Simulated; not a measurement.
**SbAsAu: a trial structure relaxed**

The task: take a trial cell of SbAsAu to zero force and stress.

Method: DFT PBE, scalar-relativistic, plane waves, PAW.

**1. The starting structure**

It takes space group P-6m2 (No. 187, hexagonal). Conventional cell: a = 6.067 Å, b = 6.067 Å, c = 14.000 Å, α = 90.00°, β = 90.00°, γ = 120.00°. Around Sb (site symmetry -6m2) lie 3 Au at 3.50 Å and 3 As at 3.50 Å. Around As (site symmetry -6m2) lie 3 Sb at 3.50 Å and 3 Au at 3.50 Å. Around Au (site symmetry -6m2) lie 3 Sb at 3.50 Å and 3 As at 3.50 Å.

As a file:

```cif
data_structure
_symmetry_space_group_name_H-M 'P-6m2'
_symmetry_Int_Tables_number 187
_cell_length_a 6.0668
_cell_length_b 6.0668
_cell_length_c 14.0000
_cell_angle_alpha 90.000
_cell_angle_beta 90.000
_cell_angle_gamma 120.000
_cell_volume 446.25
loop_
_atom_site_label
_atom_site_type_symbol
_atom_site_symmetry_multiplicity
_atom_site_Wyckoff_symbol
_atom_site_fract_x
_atom_site_fract_y
_atom_site_fract_z
_atom_site_occupancy
Sb1 Sb 1 b 0.00000 0.00000 0.50000 1
As1 As 1 d 0.33333 0.66667 0.50000 1
Au1 Au 1 f 0.66667 0.33333 0.50000 1
```

A structure generator made this guess: random sheet by layer group and Wyckoff sites. The dimensions are guesses.

It is a sheet, periodic along a and b, with vacuum along c; volumes and pressures of the box carry no meaning, and space groups named for it are those of the box.

**2. Probe: one point on a coarse mesh**

input.yaml reads:

```yaml
crystal:
  lattice:
    - [6.06677, 0.0, 0.0]
    - [-3.033385, 5.253977, 0.0]
    - [0.0, 0.0, 14.0]
  atoms:
    - { symbol: Sb, position: [0.0, 0.0, 0.5] }
    - { symbol: As, position: [0.33333333, 0.66666667, 0.5] }
    - { symbol: Au, position: [0.66666667, 0.33333333, 0.5] }
  periodic: [true, true, false]
basis:
  ecutwfc: 420
kpoints:
  mp_grid: { grid: [3, 3, 1] }
hamiltonian:
  xc: pbe
scf:
  occupations: { method: gaussian, width: 0.1 }
  lower_state_search: "off"
output:
  forces: true
  stress: true
  eigenvalues: true
```

On the command line:

```
dft run input.yaml --threads 1 --pin off --max-ram 2048MiB --backend cpu --events-out ev --progress --plain --runs-dir out
```

Standard output, shortened:

```text
Warning: crystal.periodic: the lattice vector that does not repeat stood 0.000° off the slab's normal, 14.000 Å along it as the deck builds it. The run solves the slab on a vector along the normal, 23.800 Å long, with every atom where it was (on the deck's vector they left 14.00 Å outside [...]
Warning: RAYON_NUM_THREADS=1 ignored (pool sized by the plan → 1); use --threads N
[...]
Pseudopotentials: kind: paw
Pseudopotential: Sb, paw, valence charge 15, recommended cutoff 420 eV (normal), Sb.paw
Pseudopotential: As, paw, valence charge 15, recommended cutoff 420 eV (normal), As.paw
Pseudopotential: Au, paw, valence charge 19, recommended cutoff 420 eV (normal), Au.paw
Functional definition: PBE
[...]
Crystal: 3 atoms, lattice volume = 758.617 Å³
[...]
k-points: 3 of 9 (time reversal used)
[...]
SCF iter   1: F=—  HF=-24485.036029 eV  |F-HF|=—  |Δ(HF+E_count)|=         —  Δρ=1.76e-3  dr2=4.07e-2  ethr=1.77e-3  ⟨swp⟩=10.0  Hψ=469  notcnv=0
[...]
SCF iter   9: F=-24485.027043 eV  HF=-24485.027043 eV  |F-HF|=2.88e-8  |Δ(HF+E_count)|=   2.12e-8  Δρ=5.89e-7  dr2=4.46e-9  ethr=2.04e-10  ⟨swp⟩=6.0  Hψ=342  notcnv=0
[...]
SCF converged after 9 iterations
Free energy (F): -24485.027043 eV
[...]
E sigma→0 (E₀):  -24485.008405 eV
Entropy (-TS):   -0.037276 eV (-12.425 meV/atom)
Fermi energy:    -5.306334 eV
[...]
--- Forces (eV/Å), atoms counted from 1 ---
  atom   1  Sb     0.00000000    -0.00000000     0.00000000
  atom   2  As     0.00000000     0.00000000    -0.00000000
  atom   3  Au     0.00000000     0.00000000    -0.00000000
[...]
--- 2D stress c σ (N/m, compression-positive) ---
       -4.835660       0.000000       0.000000
        0.000000      -4.835660       0.000000
        0.000000       0.000000       0.000000
  P = ½ c Tr σ = -4.8357 N/m
--- Band table (eV) ---
[...]
```

Wall time 7.7 s (1 thread of Arm Neoverse V2, shared host); peak memory 0.7 GiB.

The probe gives largest force 0.00 eV/Å, gap on this mesh none (metal). A cheap, loose relaxation comes first.

[end of part 1 of 3]
